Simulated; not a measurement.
# ScGa2: a Ga atom hops into a vacancy

Aim: the barrier for Ga7 to jump 2.56 Å into the empty Ga site beside it, in a 1×2×1 supercell of ScGa2 with one Ga atom removed. The band relaxes its own ends first.

Method: DFT PBE, plane waves, PAW, scalar-relativistic, no spin polarisation.

## (1) The starting structure

The cell holds 11 atoms (Ga7Sc4): a = 5.621 Å, b = 8.376 Å, c = 5.621 Å, α = 68.13°, β = 106.96°, γ = 111.87°.

The empty site lies at (2.11, 3.02, 2.71) Å, and Ga7 starts at (4.21, 3.07, 1.25) Å. All atoms were shaken by about 0.02 Å to break the symmetry.

Coordinates:

```xyz
11
Lattice="-2.0940 3.3454 4.0030 8.3762 0.0000 0.0000 2.0940 3.3454 -4.0030" Properties=species:S:1:pos:R:3 pbc="T T T"
Ga    2.1382    3.6398   -2.7234
Ga    0.0051    3.0788    1.2593
Ga    4.1492    3.6150   -1.2943
Sc    2.0629    5.0108    0.4329
Sc    2.0463    1.6888   -0.4795
Ga    6.2831    3.6446   -2.7539
Ga    4.2123    3.0712    1.2535
Ga    6.3021    3.0200    2.7192
Ga    8.4143    3.6443   -1.2644
Sc    6.3267    5.0251    0.4533
Sc    6.2569    1.6632   -0.4659
```

## (2) Relaxing the ends and the band

crystal.atoms is the first end and neb.final_atoms the second, which differs in Ga7 alone.

Input file input.yaml:

```yaml
crystal:
  lattice:
    - [-2.094045, 3.345414, 4.002964]
    - [8.37618, 0.0, 0.0]
    - [2.094045, 3.345414, -4.002964]
  atoms:
    - { symbol: Ga, position: [0.20382804, 0.08518658, 0.88417532] }
    - { symbol: Ga, position: [0.61744251, 0.07925234, 0.30285897] }
    - { symbol: Ga, position: [0.37861756, 0.41452254, 0.70196169] }
    - { symbol: Sc, position: [0.80297612, 0.27331616, 0.6948407] }
    - { symbol: Sc, position: [0.19250765, 0.21435023, 0.31229418] }
    - { symbol: Ga, position: [0.20073693, 0.57812695, 0.88869998] }
    - { symbol: Ga, position: [0.6155976, 0.5811777, 0.30244732] }
    - { symbol: Ga, position: [0.79101179, 0.92221045, 0.11170917] }
    - { symbol: Ga, position: [0.38674832, 0.92558856, 0.70260267] }
    - { symbol: Sc, position: [0.80766859, 0.78363564, 0.69442162] }
    - { symbol: Sc, position: [0.19039499, 0.71789301, 0.30677516] }
kpoints:
  mp_grid: { grid: [3, 2, 3] }
magnetization:
  spin_polarized: false
scf:
  occupations: { method: cold, width: 0.15 }
hamiltonian:
  pseudopotentials: { kind: paw }
  xc: pbe
basis:
  ecutwfc: 420
neb:
  images: 3
  relax_end_points: true
  climbing: true
  f_tol: 0.05
  max_iterations: 40
  order_check: false
  final_atoms:
    - { symbol: Ga, position: [0.20382804, 0.08518658, 0.88417532] }
    - { symbol: Ga, position: [0.61744251, 0.07925234, 0.30285897] }
    - { symbol: Ga, position: [0.37861756, 0.41452254, 0.70196169] }
    - { symbol: Sc, position: [0.80297612, 0.27331616, 0.6948407] }
    - { symbol: Sc, position: [0.19250765, 0.21435023, 0.31229418] }
    - { symbol: Ga, position: [0.20073693, 0.57812695, 0.88869998] }
    - { symbol: Ga, position: [0.79032214, 0.42071708, 0.11386222] }
    - { symbol: Ga, position: [0.79101179, 0.92221045, 0.11170917] }
    - { symbol: Ga, position: [0.38674832, 0.92558856, 0.70260267] }
    - { symbol: Sc, position: [0.80766859, 0.78363564, 0.69442162] }
    - { symbol: Sc, position: [0.19039499, 0.71789301, 0.30677516] }
```

Run with:

```
$ dft run input.yaml --threads 4 --pin off --max-ram 8192MiB --backend cpu --events-out ev --progress --plain --runs-dir out
```

Standard output (excerpt; [...] marks lines left out):

```text
Warning: neb: disabling space-group detection — the band's intermediate images generally break the endpoint symmetry, so no spatial operation reduces the k-mesh or symmetrises the density, except that a semilocal band can use its path's symmetry ahead of convergence; time reversal is [...]
Warning: RAYON_NUM_THREADS=4 ignored (pool sized by the plan → 4); use --threads N
[...]
Pseudopotentials: kind: paw
Pseudopotential: Ga, paw, valence charge 13, recommended cutoff 420 eV (normal), Ga.paw
Pseudopotential: Sc, paw, valence charge 11, recommended cutoff 420 eV (normal), Sc.paw
Functional definition: PBE
[...]
parallel-image band execution: 3 concurrent image workers
NEB image 0
Crystal: 11 atoms, lattice volume = 224.340 Å³
Basis set: ecut = 420 eV, 4391 PW (Γ), exchange–correlation on 80×120×80 points (8 copies of the dense FFT grid, shifted against one another)
Bands: 81, of which v1, the nominal top of the filled ones, is band 68 counted from 1 (67 counted from 0)
Symmetry: 1 space group operations
k-points: 10 of 18 (time reversal used)
[...]
SCF iter   1: F=—  HF=-35029.270108 eV  |F-HF|=—  |Δ(HF+E_count)|=         —  Δρ=3.11e-3  dr2=2.79e-2  ethr=1.77e-3  ⟨swp⟩=6.0  Hψ=3246  notcnv=0
[...]
NSCF: frozen V_eff on 10 k-points
NEB image 4
[...]
NSCF: frozen V_eff on 10 k-points
NEB end point (image 0): max|allowed force component| = 7.050e-1 eV/Å (the criterion of neb.relax_end_points is 1.000e-2)
NEB end point (image 4): max|allowed force component| = 6.875e-1 eV/Å (the criterion of neb.relax_end_points is 1.000e-2)
NEB image 0, for its relaxation
[...]
NEB image 0, for its relaxation
[...]
NEB image 0, for its relaxation
[...]
NEB image 0, for its relaxation
[...]
SCF iter   3: F=—  HF=-35029.609180 eV  |F-HF|=—  |Δ(HF+E_count)|=   7.48e-3  S|Δr|=    0.00e0  Δρ=3.61e-4  dr2=3.74e-4  ethr=2.34e-5  ⟨swp⟩=2.0  Hψ=1231  notcnv=0  defer=40
```

## (3) The log goes on

Output, continued (excerpt; [...] marks lines left out):

```text
SCF iter   4: F=—  HF=-35029.609151 eV  |F-HF|=—  |Δ(HF+E_count)|=   2.91e-5  S|Δr|=    0.00e0  Δρ=1.97e-4  dr2=7.94e-5  ethr=2.77e-7  ⟨swp⟩=2.0  Hψ=1289  notcnv=0  defer=40
[...]
NEB image 0, for its relaxation
[...]
NEB image 0, for its relaxation
[...]
NEB image 0, for its relaxation
[...]
NEB image 0, for its relaxation
[...]
NEB image 0
[...]
NSCF: frozen V_eff on 10 k-points
NEB end point (image 0): relaxed in 57 SCF iterations, 0.347543 eV lower, largest move of an atom 0.431 Å; not tested for a saddle point
NEB image 4, for its relaxation
[...]
NEB image 4, for its relaxation
[...]
NEB image 4, for its relaxation
[...]
NEB image 4, for its relaxation
[...]
NEB image 4, for its relaxation
SCF iter   1: F=—  HF=-35029.614440 eV  |F-HF|=—  |Δ(HF+E_count)|=         —  Δρ=9.87e-4  dr2=3.87e-3  ethr=6.84e-5  ⟨swp⟩=4.1  Hψ=1616  notcnv=0  defer=44
```

## (4) The log goes on

Output, continued (excerpt; [...] marks lines left out):

```text
[...]
SCF iter   2: F=—  HF=-35029.613920 eV  |F-HF|=—  |Δ(HF+E_count)|=   5.20e-4  S|Δr|=    0.00e0  Δρ=5.91e-4  dr2=1.66e-3  ethr=2.86e-6  ⟨swp⟩=1.0  Hψ=940  notcnv=0  defer=44
[...]
NEB image 4, for its relaxation
[...]
NEB image 4, for its relaxation
[...]
NEB image 4
[...]
NSCF: frozen V_eff on 10 k-points
NEB end point (image 4): relaxed in 48 SCF iterations, 0.374404 eV lower, largest move of an atom 0.399 Å; not tested for a saddle point
NEB image 1
[...]
NEB image 2
[...]
NEB image 3
[...]
SCF iter   9: F=-35029.557261 eV  HF=-35029.557261 eV  |F-HF|=2.68e-9  |Δ(HF+E_count)|=   5.72e-8  S|Δr|=    0.00e0  Δρ=1.59e-6  dr2=9.73e-9  ethr=5.83e-11  ⟨swp⟩=4.0  Hψ=2566  notcnv=0
[...]
NEB iter   1: max|band force component| = 4.343e-1 eV/Å  barrier→ = 0.1033 eV  barrier← = 0.1033 eV  CI = image 2  Δτ_max = 0.1326 Å  (47 SCF iters)
[...]
    - [2.094045, 3.345414, -4.002964]
  atoms:
    - { symbol: Ga, position: [0.22353644234332248, 0.09608187276029595, 0.8865608863932811] }
    - { symbol: Ga, position: [0.6340900180020625, 0.106048632252701, 0.2840462521839989] }
    - { symbol: Ga, position: [0.3973252013771797, 0.4452995800757964, 0.6614530055668093] }
    - { symbol: Sc, position: [0.7952427817864557, 0.25969462733359144, 0.7096805815524719] }
    - { symbol: Sc, position: [0.19754376615776315, 0.2066401094601888, 0.32079641137214043] }
    - { symbol: Ga, position: [0.15832249212467264, 0.5537502423321071, 0.9004367391738377] }
    - { symbol: Ga, position: [0.6798461241888526, 0.4996012211469334, 0.18288372916158058] }
    - { symbol: Ga, position: [0.7810816527028738, 0.8930692408005353, 0.13708977008272238] }
    - { symbol: Ga, position: [0.3834766613970417, 0.9029887935668424, 0.7266449600417482] }
    - { symbol: Sc, position: [0.8176718200410856, 0.7924513030963019, 0.7005028667100709] }
    - { symbol: Sc, position: [0.20675540987868987, 0.7394042271747059, 0.2983990277613378] }
```

It took 2.5 min on 4 threads of Arm Neoverse V1, shared host; peak memory 1.3 GiB.

## (5) The band, image by image

Images 0 and 4 are the ends. Energies count from image 0; the path length is the program's own measure over all atoms.

| image | path (Å) | energy (eV) | Ga7 x y z (Å) | band force (eV/Å) |
| --- | --- | --- | --- | --- |
| 0 | 0.000 | 0.0000 | 3.84 3.07 1.47 | - |
| 1 | 0.433 | 0.0189 | 3.51 2.95 1.73 | 0.031 |
| 2* | 0.874 | 0.0292 | 3.14 2.89 1.99 | 0.009 |
| 3 | 1.312 | 0.0191 | 2.77 2.94 2.25 | 0.031 |
| 4 | 1.744 | 0.0000 | 2.45 3.06 2.51 | - |

The star marks the climbing image.

image, energy (eV) and a bar:
```
        0      0.000 
        1      0.019 ###################
        2      0.029 ##############################
        3      0.019 ####################
        4      0.000
```

The top of the band by iteration:

| iteration | highest image above image 0 (eV) | largest band force (eV/Å) |
| --- | --- | --- |
| 1 | 0.1033 | 0.434 |
| 2 | 0.0425 | 0.090 |
| 3 | 0.0307 | 0.031 |
| 4 | 0.0292 | 0.031 |

The band as a trajectory file:

```xyz
11
Lattice="-2.094 3.345 4.003 8.376 0.000 0.000 2.094 3.345 -4.003" Properties=species:S:1:pos:R:3 pbc="T T T" image=0 dE=0.0000
Ga    2.172    3.721   -2.666
Ga    0.220    3.120    1.384
Ga    4.296    3.460   -1.241
Sc    2.048    5.050    0.282
Sc    2.057    1.710   -0.431
Ga    6.261    3.571   -2.971
Ga    3.838    3.066    1.468
Ga    6.257    3.057    2.601
Ga    8.322    3.619   -1.323
Sc    6.372    5.050    0.378
Sc    6.354    1.677   -0.343
11
Lattice="-2.094 3.345 4.003 8.376 0.000 0.000 2.094 3.345 -4.003" Properties=species:S:1:pos:R:3 pbc="T T T" image=1 dE=0.0189
Ga    2.190    3.719   -2.660
Ga    0.189    3.093    1.382
Ga    4.291    3.529   -1.131
Sc    2.007    5.042    0.314
Sc    2.025    1.723   -0.484
Ga    6.214    3.560   -2.971
Ga    3.515    2.945    1.726
Ga    6.194    3.068    2.590
Ga    8.298    3.667   -1.353
Sc    6.385    5.064    0.429
Sc    6.362    1.679   -0.341
11
Lattice="-2.094 3.345 4.003 8.376 0.000 0.000 2.094 3.345 -4.003" Properties=species:S:1:pos:R:3 pbc="T T T" image=2 dE=0.0292
Ga    2.193    3.714   -2.654
Ga    0.155    3.072    1.401
Ga    4.283    3.542   -1.057
Sc    1.996    5.035    0.343
Sc    1.989    1.734   -0.493
Ga    6.192    3.542   -2.971
Ga    3.144    2.886    1.989
Ga    6.132    3.072    2.578
Ga    8.282    3.714   -1.374
Sc    6.392    5.079    0.469
Sc    6.385    1.690   -0.367
11
Lattice="-2.094 3.345 4.003 8.376 0.000 0.000 2.094 3.345 -4.003" Properties=species:S:1:pos:R:3 pbc="T T T" image=3 dE=0.0191
Ga    2.177    3.666   -2.674
Ga    0.093    3.066    1.389
Ga    4.262    3.558   -1.056
Sc    2.019    5.022    0.317
Sc    1.996    1.716   -0.454
Ga    6.184    3.527   -2.897
Ga    2.775    2.942    2.251
Ga    6.098    3.091    2.597
Ga    8.285    3.717   -1.367
Sc    6.356    5.067    0.460
Sc    6.375    1.694   -0.338
11
Lattice="-2.094 3.345 4.003 8.376 0.000 0.000 2.094 3.345 -4.003" Properties=species:S:1:pos:R:3 pbc="T T T" image=4 dE=0.0000
Ga    2.153    3.615   -2.703
Ga    0.029    3.053    1.377
Ga    4.216    3.567   -1.058
Sc    2.027    5.019    0.318
Sc    2.009    1.701   -0.401
Ga    6.180    3.458   -2.788
Ga    2.451    3.059    2.507
Ga    6.068    3.115    2.595
Ga    8.303    3.716   -1.359
Sc    6.324    5.052    0.409
Sc    6.332    1.700   -0.306
```

## (6) Summary of results

```
                    quantity                                                                   value
      relaxation of the ends  0.348 eV lower, moves up to 0.43 Å; 0.374 eV lower, moves up to 0.40 Å
            barrier forwards                                                                0.029 eV
           barrier backwards                                                                0.029 eV
second end relative to first                                                                0.000 eV
               highest image                                                   2 of 0 to 4, climbing
             band iterations                                                                       4
```

In words: The top lies 0.029 eV above the first end, or 1.1 kT at room temperature. Both ends agree in energy to 1 meV. The input switches the test of curvatures off, so the top was not shown to be a first-order saddle. The cell of 11 atoms is small, so the barrier is not converged with size.
